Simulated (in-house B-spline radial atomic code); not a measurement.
# Ts³³⁺: excited configurations in jj coupling

Wanted: excitation energies of Ts³³⁺ as differences of total energies (ΔSCF).

Method: Dirac-Hartree-Fock, average of configuration, Fermi nucleus, basis-set limit. Code: in-house B-spline radial atomic code version 1.

### Step 1. The atom as given

```
element       : tennessine (Z = 117)
charge        : +33
electrons     : 84
configuration : 1s2 2s2 2p6 3s2 3p6 3d10 4s2 4p6 4d10 4f14 5s2 5p6 5d10 5f-4 6s2
Hamiltonian   : Dirac-Coulomb
nucleus       : Fermi, rms radius 6.129 fm
```

In configurations, a minus sign after the shell means j = l − 1/2 and a plus sign j = l + 1/2; the count of electrons follows.

The configuration is taken from the isoelectronic series, and need not be the lowest at this charge.

The run's settings:

```ini
Z = 117
electrons = 84.0
configuration = 1s2 2s2 2p6 3s2 3p6 3d10 4s2 4p6 4d10 4f14 5s2 5p6 5d10 5f-4 6s2
hamiltonian = dirac
method = hf
spin_polarised = False
nucleus = fermi
rms_radius = 6.128898200322215
mass_number = 294
atomic_mass = 294.21084
speed_of_light = 137.035999084
```

From the earlier run of the reference: total energy -53018.832950 hartree. Levels, eight at most:

```
orbital  occupation  energy (eV)  <r> (bohr)
  4f7/2           8     -2193.59      0.2363
  5s1/2           2     -1932.71      0.4084
  5p1/2           2     -1806.43      0.4124
  5p3/2           4     -1484.05      0.4860
  5d3/2           4     -1295.06      0.4985
  5d5/2           6     -1237.68      0.5180
  5f5/2           4     -1013.36      0.5383
  6s1/2           2      -993.89      0.7165
```

### Step 2. Run with 1s2 2s2 2p6 3s2 3p6 3d10 4s2 4p6 4d10 4f14 5s2 5p6 5d10 5f-1 5f+2 6s2 9f-1

Settings: those of step 1 with these lines changed.

```diff
@@ -2,3 +2,3 @@
 electrons = 84.0
-configuration = 1s2 2s2 2p6 3s2 3p6 3d10 4s2 4p6 4d10 4f14 5s2 5p6 5d10 5f-4 6s2
+configuration = 1s2 2s2 2p6 3s2 3p6 3d10 4s2 4p6 4d10 4f14 5s2 5p6 5d10 5f-1 5f+2 6s2 9f-1
 hamiltonian = dirac
```

Main fields of the result record, rounded:

```text
{
  "status": "converged",
  "scf [iteration, energy, orbital gradient]": [
    [1, -52872.284342, 5.37],
    [2, -52978.7524789, 1.43],
    [3, -52988.3202579, 0.472],
    [4, -52989.3563234, 0.16],
    [5, -52989.4688518, 0.0557],
    [6, -52989.4842205, 0.00808],
    [7, -52989.4842555, 0.000913],
    [8, -52989.484256, 0.000763],
    [9, -52989.4842561, 0.000258],
    [10, -52989.4842561, 3.71e-06],
    [11, -52989.4842561, 5.49e-07]
  ],
  "energy [hartree]": {"total": -52989.4842561, "kinetic": 80122.6095909, "nuclear": -147750.730085, "coulomb": 15330.2249169, "exact_exchange": -691.58867909},
  "breit [hartree]": {"gaunt": 105.7278, "retardation": -10.47812, "frequency_dependence": -3.08207},
  "qed [hartree]": {"uehling": -43.68557, "wichmann_kroll": 2.813632},
  "recoil [hartree]": 0.04420204,
  "orbitals [hartree, bohr; first row names the columns]": [
    ["name", "occ", "eps", "<r>"],
    ["1s1/2", 2.0, -8025.0574, 0.0089871],
    ["2s1/2", 2.0, -1706.7636, 0.036795],
    ["2p1/2", 2.0, -1668.8754, 0.028065],
    ["2p3/2", 4.0, -1153.2248, 0.042393],
    ["3s1/2", 2.0, -493.82715, 0.098326],
    ["3p1/2", 2.0, -474.37372, 0.090373],
    ["3p3/2", 4.0, -347.76452, 0.11577],
    ["3d3/2", 4.0, -316.5964, 0.098528],
    ["3d5/2", 6.0, -296.41583, 0.10523],
    ["4s1/2", 2.0, -172.14567, 0.21068],
    ["4p1/2", 2.0, -162.29944, 0.20565],
    ["4p3/2", 4.0, -125.06185, 0.25001],
    ["4d3/2", 4.0, -109.61977, 0.24065],
    ["4d5/2", 6.0, -103.873, 0.25202],
    ["4f5/2", 6.0, -83.76351, 0.2308],
    ["4f7/2", 8.0, -82.070738, 0.23601],
    ["5s1/2", 2.0, -72.263982, 0.40755],
    ["5p1/2", 2.0, -67.494715, 0.41103],
    ["5p3/2", 4.0, -55.744623, 0.48422],
    ["5d3/2", 4.0, -48.434406, 0.49615],
    ["5d5/2", 6.0, -46.740855, 0.51518],
    ["5f5/2", 1.0, -38.205033, 0.53608],
    ["5f7/2", 2.0, -37.830942, 0.54259],
    ["6s1/2", 2.0, -37.406378, 0.71127],
    ["9f5/2", 1.0, -8.8556822, 2.7364]
  ],
  "sum_r [bohr^k]": {"-1": 1264.257, "1": 24.19348, "2": 17.53002},
  "energy_minus_base [hartree]": 29.3486938
}
```

Run time: 2.6 s. Hardware: 1 thread, shared host.

energy_minus_base is the energy less that of the reference run.

### Step 3. Configuration 1s2 2s2 2p6 3s2 3p6 3d10 4s2 4p6 4d10 4f14 5s2 5p6 5d-3 5d+6 5f-2 5f+2 5g-1 6s2

The run's settings:

```ini
Z = 117
electrons = 84.0
configuration = 1s2 2s2 2p6 3s2 3p6 3d10 4s2 4p6 4d10 4f14 5s2 5p6 5d-3 5d+6 5f-2 5f+2 5g-1 6s2
hamiltonian = dirac
method = hf
spin_polarised = False
nucleus = fermi
rms_radius = 6.128898200322215
mass_number = 294
atomic_mass = 294.21084
speed_of_light = 137.035999084
```

Main fields:

```text
{
  "status": "converged",
  "scf [iteration, energy, orbital gradient]": [
    [1, -52880.0243902, 5.37],
    [2, -52985.4822689, 1.64],
    [3, -52997.1854604, 0.51],
    [4, -52998.3806763, 0.156],
    [5, -52998.4987723, 0.06],
    [6, -52998.5169544, 0.00303],
    [7, -52998.5169746, 0.000106],
    [8, -52998.5169746, 3.21e-06],
    [9, -52998.5169746, 2.36e-07]
  ],
  "energy [hartree]": {"total": -52998.5169746, "kinetic": 80126.2694717, "nuclear": -147853.543191, "coulomb": 15419.1848039, "exact_exchange": -690.428059472},
  "breit [hartree]": {"gaunt": 105.669, "retardation": -10.47059, "frequency_dependence": -3.08169},
  "qed [hartree]": {"uehling": -43.68509, "wichmann_kroll": 2.813605},
  "recoil [hartree]": 0.0441964,
  "orbitals [hartree, bohr; first row names the columns]": [
    ["name", "occ", "eps", "<r>"],
    ["1s1/2", 2.0, -8024.1748, 0.0089871],
    ["2s1/2", 2.0, -1705.821, 0.036794],
    ["2p1/2", 2.0, -1667.9424, 0.028064],
    ["2p3/2", 4.0, -1152.2711, 0.04239],
    ["3s1/2", 2.0, -492.72931, 0.098316],
    ["3p1/2", 2.0, -473.29345, 0.090364],
    ["3p3/2", 4.0, -346.64423, 0.11576],
    ["3d3/2", 4.0, -315.50225, 0.098524],
    ["3d5/2", 6.0, -295.30877, 0.10521],
    ["4s1/2", 2.0, -170.96705, 0.21068],
    ["4p1/2", 2.0, -161.11197, 0.20568],
    ["4p3/2", 4.0, -123.88925, 0.25002],
    ["4d3/2", 4.0, -108.43256, 0.24105],
    ["4d5/2", 6.0, -102.70322, 0.25205],
    ["4f5/2", 6.0, -82.632969, 0.23089],
    ["4f7/2", 8.0, -80.891682, 0.23606],
    ["5s1/2", 2.0, -71.120658, 0.40804],
    ["5p1/2", 2.0, -66.305322, 0.4115],
    ["5p3/2", 4.0, -54.672696, 0.48557],
    ["5d3/2", 3.0, -47.507944, 0.49768],
    ["5d5/2", 6.0, -45.714553, 0.51725],
    ["5f5/2", 2.0, -37.251107, 0.53775],
    ["5f7/2", 2.0, -36.830122, 0.54618],
    ["5g7/2", 1.0, -28.054566, 0.57225],
    ["6s1/2", 2.0, -36.574321, 0.71586]
  ],
  "sum_r [bohr^k]": {"-1": 1265.136, "1": 22.11586, "2": 9.602732},
  "energy_minus_base [hartree]": 20.3159752
}
```

Run time: 1.4 s. Hardware: 1 thread, shared host.

### Step 4. Configuration 1s2 2s2 2p6 3s2 3p6 3d10 4s2 4p6 4d10 4f14 5s2 5p6 5d-4 5d+5 5f-4 6s2 7s1

The run's settings:

```ini
Z = 117
electrons = 84.0
configuration = 1s2 2s2 2p6 3s2 3p6 3d10 4s2 4p6 4d10 4f14 5s2 5p6 5d-4 5d+5 5f-4 6s2 7s1
hamiltonian = dirac
method = hf
spin_polarised = False
nucleus = fermi
rms_radius = 6.128898200322215
mass_number = 294
atomic_mass = 294.21084
speed_of_light = 137.035999084
```

Main fields:

```text
{
  "status": "converged",
  "scf [iteration, energy, orbital gradient]": [
    [1, -52879.0193012, 5.69],
    [2, -52985.3364463, 1.61],
    [3, -52995.2449652, 0.52],
    [4, -52996.3076673, 0.167],
    [5, -52996.4224895, 0.0585],
    [6, -52996.4378848, 0.00295],
    [7, -52996.4379028, 0.000102],
    [8, -52996.4379028, 1.92e-06],
    [9, -52996.4379028, 1.14e-07]
  ],
  "energy [hartree]": {"total": -52996.4379028, "kinetic": 80139.9488845, "nuclear": -147818.917138, "coulomb": 15374.2374588, "exact_exchange": -691.707108271},
  "breit [hartree]": {"gaunt": 105.7463, "retardation": -10.47516, "frequency_dependence": -3.079563},
  "qed [hartree]": {"uehling": -43.69876, "wichmann_kroll": 2.814382},
  "recoil [hartree]": 0.04420946,
  "orbitals [hartree, bohr; first row names the columns]": [
    ["name", "occ", "eps", "<r>"],
    ["1s1/2", 2.0, -8024.5564, 0.0089872],
    ["2s1/2", 2.0, -1706.2686, 0.036794],
    ["2p1/2", 2.0, -1668.3872, 0.028065],
    ["2p3/2", 4.0, -1152.7072, 0.042391],
    ["3s1/2", 2.0, -493.27123, 0.098323],
    ["3p1/2", 2.0, -473.85797, 0.090375],
    ["3p3/2", 4.0, -347.17673, 0.11577],
    ["3d3/2", 4.0, -316.1296, 0.098538],
    ["3d5/2", 6.0, -295.79114, 0.10523],
    ["4s1/2", 2.0, -171.59836, 0.21069],
    ["4p1/2", 2.0, -161.77346, 0.20565],
    ["4p3/2", 4.0, -124.51087, 0.25002],
    ["4d3/2", 4.0, -109.10803, 0.24077],
    ["4d5/2", 6.0, -103.29477, 0.25232],
    ["4f5/2", 6.0, -83.316149, 0.23076],
    ["4f7/2", 8.0, -81.460951, 0.23612],
    ["5s1/2", 2.0, -71.732222, 0.40749],
    ["5p1/2", 2.0, -67.110577, 0.41151],
    ["5p3/2", 4.0, -55.098627, 0.48449],
    ["5d3/2", 4.0, -48.234796, 0.49645],
    ["5d5/2", 5.0, -46.094587, 0.51544],
    ["5f5/2", 4.0, -37.848687, 0.53454],
    ["6s1/2", 2.0, -36.965468, 0.71216],
    ["7s1/2", 1.0, -23.033632, 1.1262]
  ],
  "sum_r [bohr^k]": {"-1": 1264.84, "1": 22.59423, "2": 10.54522},
  "energy_minus_base [hartree]": 22.395047
}
```

Run time: 1.3 s. Hardware: 1 thread, shared host.

### Step 5. Run with 1s2 2s2 2p6 3s2 3p6 3d10 4s2 4p6 4d10 4f-5 4f+8 5s2 5p6 5d10 5f-2 5f+2 6s2 10g-1

The run's settings:

```ini
Z = 117
electrons = 84.0
configuration = 1s2 2s2 2p6 3s2 3p6 3d10 4s2 4p6 4d10 4f-5 4f+8 5s2 5p6 5d10 5f-2 5f+2 6s2 10g-1
hamiltonian = dirac
method = hf
spin_polarised = False
nucleus = fermi
rms_radius = 6.128898200322215
mass_number = 294
atomic_mass = 294.21084
speed_of_light = 137.035999084
```

Main fields:

```text
{
  "status": "converged",
  "scf [iteration, energy, orbital gradient]": [
    [1, -52817.4193938, 5.51],
    [2, -52930.3065376, 1.44],
    [3, -52940.8545539, 0.482],
    [4, -52942.0132657, 0.162],
    [5, -52942.1403292, 0.0568],
    [6, -52942.1571167, 0.00267],
    [7, -52942.1571315, 8.93e-05],
    [8, -52942.1571315, 1.57e-06],
    [9, -52942.1571315, 1.32e-07]
  ],
  "energy [hartree]": {"total": -52942.1571315, "kinetic": 80081.2371911, "nuclear": -147563.764559, "coulomb": 15226.7658102, "exact_exchange": -686.395573422},
  "breit [hartree]": {"gaunt": 105.68, "retardation": -10.477, "frequency_dependence": -3.084569},
  "qed [hartree]": {"uehling": -43.69129, "wichmann_kroll": 2.813995},
  "recoil [hartree]": 0.04421107,
  "orbitals [hartree, bohr; first row names the columns]": [
    ["name", "occ", "eps", "<r>"],
    ["1s1/2", 2.0, -8026.6994, 0.0089872],
    ["2s1/2", 2.0, -1708.4817, 0.036796],
    ["2p1/2", 2.0, -1670.5719, 0.028066],
    ["2p3/2", 4.0, -1154.9582, 0.042395],
    ["3s1/2", 2.0, -495.59603, 0.098315],
    ["3p1/2", 2.0, -476.11626, 0.090358],
    ["3p3/2", 4.0, -349.51233, 0.11574],
    ["3d3/2", 4.0, -318.28057, 0.098473],
    ["3d5/2", 6.0, -298.19413, 0.1052],
    ["4s1/2", 2.0, -173.51275, 0.2103],
    ["4p1/2", 2.0, -163.61467, 0.20524],
    ["4p3/2", 4.0, -126.25269, 0.24928],
    ["4d3/2", 4.0, -110.70241, 0.23989],
    ["4d5/2", 6.0, -105.0688, 0.25102],
    ["4f5/2", 5.0, -85.0804, 0.22936],
    ["4f7/2", 8.0, -83.397775, 0.23462],
    ["5s1/2", 2.0, -72.91219, 0.40577],
    ["5p1/2", 2.0, -68.158012, 0.40917],
    ["5p3/2", 4.0, -56.231467, 0.48174],
    ["5d3/2", 4.0, -48.984267, 0.49313],
    ["5d5/2", 6.0, -47.18069, 0.51196],
    ["5f5/2", 2.0, -38.682854, 0.53],
    ["5f7/2", 2.0, -38.243864, 0.53788],
    ["6s1/2", 2.0, -37.668054, 0.70844],
    ["10g7/2", 1.0, -6.337712, 3.7253]
  ],
  "sum_r [bohr^k]": {"-1": 1262.659, "1": 25.37945, "2": 24.93389},
  "energy_minus_base [hartree]": 76.6758183
}
```

It took 1.6 s on 1 thread, shared host.

### Step 6. All configurations in order

| net move | configuration | energy above the reference (eV) | largest <r> (bohr) |
| --- | --- | --- | --- |
| 5d3/2, 2×5f5/2 → 2×5f7/2, 5g7/2 | 1s2 2s2 2p6 3s2 3p6 3d10 4s2 4p6 4d10 4f14 5s2 5p6 5d-3 5d+6 5f-2 5f+2 5g-1 6s2 | 552.83 | 0.716 |
| 5d5/2 → 7s | 1s2 2s2 2p6 3s2 3p6 3d10 4s2 4p6 4d10 4f14 5s2 5p6 5d-4 5d+5 5f-4 6s2 7s1 | 609.40 | 1.13 |
| 3×5f5/2 → 2×5f7/2, 9f5/2 | 1s2 2s2 2p6 3s2 3p6 3d10 4s2 4p6 4d10 4f14 5s2 5p6 5d10 5f-1 5f+2 6s2 9f-1 | 798.62 | 2.74 |
| 4f5/2, 2×5f5/2 → 10g7/2, 2×5f7/2 | 1s2 2s2 2p6 3s2 3p6 3d10 4s2 4p6 4d10 4f-5 4f+8 5s2 5p6 5d10 5f-2 5f+2 6s2 10g-1 | 2086.46 | 3.73 |

At the bottom stands 5d3/2, 2×5f5/2 → 2×5f7/2, 5g7/2 (552.83 eV), at the top 4f5/2, 2×5f5/2 → 10g7/2, 2×5f7/2 (2086.46 eV). Koopmans' estimate of the ionisation threshold is 993.89 eV; 1 configuration exceeds it by over 2 % and could autoionise. Two partly filled shells share a symmetry and can mix in the average, which may lower the energy, for: 3×5f5/2 → 2×5f7/2, 9f5/2; 4f5/2, 2×5f5/2 → 10g7/2, 2×5f7/2. These are averages over configurations, without correlation, not spectroscopic levels.
